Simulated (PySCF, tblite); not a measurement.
# C₆H₃BrF radical: geometry, infrared bands and EPR parameters

Aim: predict the infrared bands and EPR parameters of C₆H₃BrF radical (`Fc1c[c]c(Br)cc1`).

Programs: tblite 0.8.0 and PySCF 2.14.0, with density-fitted response routines of our own. Each step states its level of theory. These are calculated values for one molecule in the gas phase, unless marked as measured. Atoms are numbered from 0 throughout.

## (1) The starting structure

11 atoms, charge 0, multiplicity 2; geometry from: force field or distance geometry start.

Bonds of the start (Å): F0–C1 1.35, C1–C2 1.39, C2–C3 1.39, C3–C4 1.38, C4–Br5 1.92, C4–C6 1.39, C6–C7 1.38, C7–C1 1.39, C2–H8 1.10, C6–H9 1.09, C7–H10 1.07.

## (2) Geometry optimisation with GFN2-xTB

What the job is given:

```
{"job": {"kind": "relax", "xc": "GFN2-xTB", "basis": "xTB"}, "charge": 0, "multiplicity": 2}
F     -2.593200     0.728100     0.076200
C     -1.328800     0.255900     0.025300
C     -1.045700    -1.106400    -0.004700
C      0.268500    -1.550200    -0.059000
C      1.325000    -0.660500    -0.042300
Br     3.142100    -1.283400    -0.110600
C      1.024200     0.695400    -0.009700
C     -0.274900     1.160700     0.040500
H     -1.882600    -1.827200    -0.007800
H      1.875100     1.382300    -0.002000
H     -0.504200     2.208000     0.068300
```

On the command line:

```bash
$ OMP_NUM_THREADS=1 python probes_run.py task.json out
```

This one command runs all jobs of the session in turn.

Log:

```text
step      E/eV     max force
  0    -627.88474    1.672
  1    -627.94516    0.587
  2    -627.96416    0.386
  3    -627.97387    0.282
  4    -627.97848    0.185
  5    -627.98093    0.145
  6    -627.98236    0.097
  7    -627.98318    0.078
  8    -627.98343    0.031
  9    -627.98351    0.025
 10    -627.98357    0.022
 11    -627.98363    0.027
 12    -627.98367    0.017
 13    -627.98369    0.014
 14    -627.98371    0.012
 15    -627.98372    0.007
```

The steps of the relaxation:

| step | energy from step 0 (eV) | largest force (eV/Å) |
| --- | --- | --- |
| 0 | 0.0000 | 1.6721 |
| 1 | -0.0604 | 0.5872 |
| 2 | -0.0794 | 0.3859 |
| 3 | -0.0891 | 0.2815 |
| 4 | -0.0937 | 0.1852 |
| 5 | -0.0962 | 0.1450 |
| 6 | -0.0976 | 0.0973 |
| 7 | -0.0984 | 0.0782 |
| 8 | -0.0987 | 0.0311 |
| 9 | -0.0988 | 0.0245 |
| 10 | -0.0988 | 0.0222 |
| 11 | -0.0989 | 0.0268 |
| 12 | -0.0989 | 0.0175 |
| 13 | -0.0990 | 0.0137 |
| 14 | -0.0990 | 0.0117 |
| 15 | -0.0990 | 0.0073 |

Close pairs (by a distance rule), those that changed most:

```
  bond  before (Å)  after (Å)  change (Å)
 C2–C3       1.388      1.359      -0.029
 C2–H8       1.105      1.078      -0.026
C4–Br5       1.922      1.903      -0.020
 C3–C4       1.381      1.362      -0.019
 C6–H9       1.094      1.079      -0.014
 F0–C1       1.351      1.343      -0.008
C7–H10       1.072      1.079      +0.006
 C4–C6       1.389      1.395      +0.006
```

The end geometry stands in the next job.

## (3) Infrared spectrum with GFN2-xTB

What the job is given:

```
{"job": {"kind": "ir", "xc": "GFN2-xTB", "basis": "xTB"}, "charge": 0, "multiplicity": 2}
F     -2.570365     0.680887     0.072506
C     -1.300742     0.244403     0.032944
C     -1.062038    -1.129125    -0.009684
C      0.240770    -1.512923    -0.049846
C      1.303635    -0.661381    -0.049861
Br     3.102525    -1.278070    -0.108121
C      1.046041     0.708896    -0.005447
C     -0.260140     1.157567     0.035222
H     -1.885828    -1.825148    -0.009756
H      1.871254     1.404567    -0.003111
H     -0.479688     2.212998     0.069190
```

Log:

```text
mode    cm-1     km/mol
  1      98.4      3.48
  2     201.2      2.46
  3     264.2      5.64
  4     304.9      2.23
  5     377.8      1.00
  6     386.8      8.40
  7     478.2      1.24
  8     543.9      7.36
  9     593.1      2.99
 10     601.4      0.12
 11     790.5      3.17
 12     804.5     48.31
 13     833.0      4.99
 14     882.7      0.25
 15     966.9     57.11
 16    1070.7     25.20
 17    1116.3      7.27
 18    1166.3     10.36
 19    1230.4     67.19
 20    1272.2     24.54
 21    1376.1     25.97
 22    1433.2    189.06
 23    1508.0      3.16
 24    1601.5      3.70
 25    3087.3      8.15
 26    3097.0      0.08
 27    3109.6      0.65
```

The strongest bands and the atoms that carry them (share of the mass-weighted mode):

```
cm⁻¹  km/mol                               atoms
 804    48.3                   H9 35 %, H10 28 %
 967    57.1                    C7 34 %, C2 28 %
1071    25.2                    H8 43 %, C4 26 %
1166    10.4           H8 30 %, H9 29 %, C4 10 %
1230    67.2                    C1 31 %, H9 26 %
1272    24.5           C1 30 %, C6 20 %, C4 18 %
1376    26.0  C2 26 %, C4 16 %, C6 15 %, C7 13 %
1433   189.1           C1 26 %, C7 23 %, C3 20 %
```

## (4) EPR parameters: B3LYP/def2-TZVP-core+pcH-1

Settings changed since step 3:

```diff
@@ -1,2 +1,2 @@
-{"job": {"kind": "ir", "xc": "GFN2-xTB", "basis": "xTB"}, "charge": 0, "multiplicity": 2}
+{"job": {"kind": "epr", "basis": "pcH-1"}, "charge": 0, "multiplicity": 2}
 F     -2.570365     0.680887     0.072506
```

With the program's defaults for keys left out, this is: UKS B3LYP, def2-TZVP-core on Br, pcH-1 on C F H, non-relativistic, mean-field spin-orbit, GIAO.

Log:

```text
UKS, coarse grid
  cycle   1  E = -2904.33154726  |g| = 1.60e+00
  cycle   2  E = -2904.31266824  |g| = 7.15e-01
  cycle   3  E = -2904.35345262  |g| = 4.50e-01
  cycle   4  E = -2904.40894184  |g| = 9.10e-02
  cycle   5  E = -2904.41133514  |g| = 2.51e-02
  cycle   6  E = -2904.41164414  |g| = 9.38e-03
  cycle   7  E = -2904.41168890  |g| = 3.51e-03
  cycle   8  E = -2904.41169741  |g| = 1.43e-03
  cycle   9  E = -2904.41170107  |g| = 1.05e-03
  cycle  10  E = -2904.41170394  |g| = 5.33e-04
UKS, final grid
  cycle   1  E = -2904.41163301  |g| = 7.73e-04
  cycle   2  E = -2904.41163223  |g| = 1.48e-03
  cycle   3  E = -2904.41163349  |g| = 1.49e-04
  cycle   4  E = -2904.41163353  |g| = 1.36e-04
  cycle   5  E = -2904.41163358  |g| = 6.87e-05
  cycle   6  E = -2904.41163358  |g| = 3.64e-05
  cycle   7  E = -2904.41163358  |g| = 1.17e-05
E = -2904.41163358 Eh   <S^2> = 0.7575 (exact 0.7500)
g shifts (ppm)      1          2          3
  rmc          -176       -176       -176
  gc             -7         29         15
  oz_so       -5917      -4454       4679
  total       -6100      -4596       4522
hyperfine (MHz)  atom isotope    a_iso     a_fc   dipolar eigenvalues
    0   19F      27.09      26.58    -26.68     -8.40     35.09
    1   13C      69.62      69.65     -5.75     -1.06      6.81
    2   13C      12.78      12.81    -13.29     -1.19     14.49
    3   13C     427.22     427.35    -79.42    -61.96    141.37
    4   13C     -11.39     -10.93    -14.61     -4.85     19.46
    5  79Br      28.13      21.07    -39.85    -31.42     71.28
    6   13C      40.05      40.12     -5.37     -1.03      6.40
    7   13C      -6.74      -6.76     -6.50      2.64      3.86
    8    1H      67.84      67.84     -6.63     -5.60     12.23
    9    1H      26.08      26.08     -2.65     -2.07      4.72
   10    1H       2.16       2.15     -1.55      0.36      1.19
```

It took 2.9 min on 1 thread of Arm Neoverse V1, shared host; peak memory 1.2 GiB.

Principal g values 1.99622, 1.99772, 2.00684; g(iso) = 2.00026, against 2.00232 for a free electron.

Hyperfine couplings, nucleus by nucleus at this fixed geometry (no averaging over rotations):

```
nuclei  isotope  a(iso) (MHz)  a(iso) (G, at g = 2.0023)  largest dipolar term (MHz)
    C3      13C         427.2                      152.4                       141.4
    C1      13C          69.6                       24.8                         6.8
    H8       1H          67.8                       24.2                        12.2
    C6      13C          40.1                       14.3                         6.4
   Br5     79Br          28.1                       10.0                        71.3
    F0      19F          27.1                        9.7                        35.1
    H9       1H          26.1                        9.3                         4.7
    C2      13C          12.8                        4.6                        14.5
    C4      13C         -11.4                       -4.1                        19.5
    C7      13C          -6.7                       -2.4                        -6.5
   H10       1H           2.2                        0.8                        -1.5
```

Mulliken spin populations:

| atom | value (e) |
| --- | --- |
| F0 | 0.01 |
| C1 | 0.06 |
| C2 | -0.08 |
| C3 | 1.01 |
| C4 | -0.08 |
| Br5 | 0.03 |
| C6 | 0.05 |
| C7 | -0.04 |
| H8 | 0.03 |
| H9 | 0.01 |
| H10 | 0.00 |

In first order the couplings over 0.8 MHz of 1H, 79Br, 19F give 64 distinct lines over 74.1 G.

The fields below are evaluated on a grid from the run's orbitals.

ELF in a plane through or near 11 of the atoms.

Ten even steps from '0' (0.00) to '9' (1.00):
```
0000000000000000000000000000
0000000000000000000000000000
0000000000001000000000000000
0000012200025410002100000000
0001467740068840289940000000
0002688861079962699982000000
0004642362273376699951000000
0014543646585282867300000000
0026636458228564372000000000
0026887655455004543577300000
0015787412885326427788400000
0001330026663826846777400000
0000000189966751513886200000
0000000599973579700443000000
0000000499920599960000000000
0000000036200599980000000000
0000000000000168710000000000
0000000000000000000000000000
0000000000000000000000000000
0000000000000000000000000000
```
The map spans 11.5 Å across and 9.6 Å up, centred on the molecule. Atoms in the plane (x, y in Å): F0 (2.6, -0.5), C1 (1.3, -0.2), C2 (1.0, 1.2), C3 (-0.3, 1.5), C4 (-1.3, 0.6), Br5 (-3.2, 1.1), C6 (-1.0, -0.8), C7 (0.3, -1.1), H8 (1.8, 1.9), H9 (-1.8, -1.5), H10 (0.6, -2.2).

On the surface of density 0.002 e/bohr³ the electrostatic potential runs from -0.50 V near F0 to 1.26 V near H10.

The spin density lies nearest to C3 73 %.

## (5) Summary of results

```
                                                                  quantity                  value
                                 strongest single infrared mode (GFN2-xTB)  1433 cm⁻¹, 189 km/mol
                                              zero-point energy (GFN2-xTB)          41.7 kcal/mol
                                                            g(iso) (B3LYP)                2.00026
                                                                      ⟨S²⟩     0.758 (exact 0.75)
                                                            largest a(iso)   13C on C3, 427.2 MHz
potential on the surface of density 0.002 e/bohr³, 1st and 99th percentile     -0.50 V and 1.26 V
```

**Reading.** Relaxing lowered the energy by 0.099 eV in 15 steps; the close pair that moved most is C2–C3, from 1.388 to 1.359 Å. No mode is imaginary among the 27: a minimum at this level. The strongest single mode, at 1433 cm⁻¹, has its largest shares on C1, C7 and C3 (the list is cut at 3 atoms). Unscaled tight-binding wavenumbers are off by several per cent, some by more. Its intensities can rank the bands wrongly. Most of the unpaired spin sits on C3 (1.01 e). The isotropic g lies 2.1 ppt below the free-electron value. The hyperfine terms hold no scalar relativity, which the heavier nuclei need. The conformer search found further structures of the same energy, which may be mirror or relabelled copies of this one.
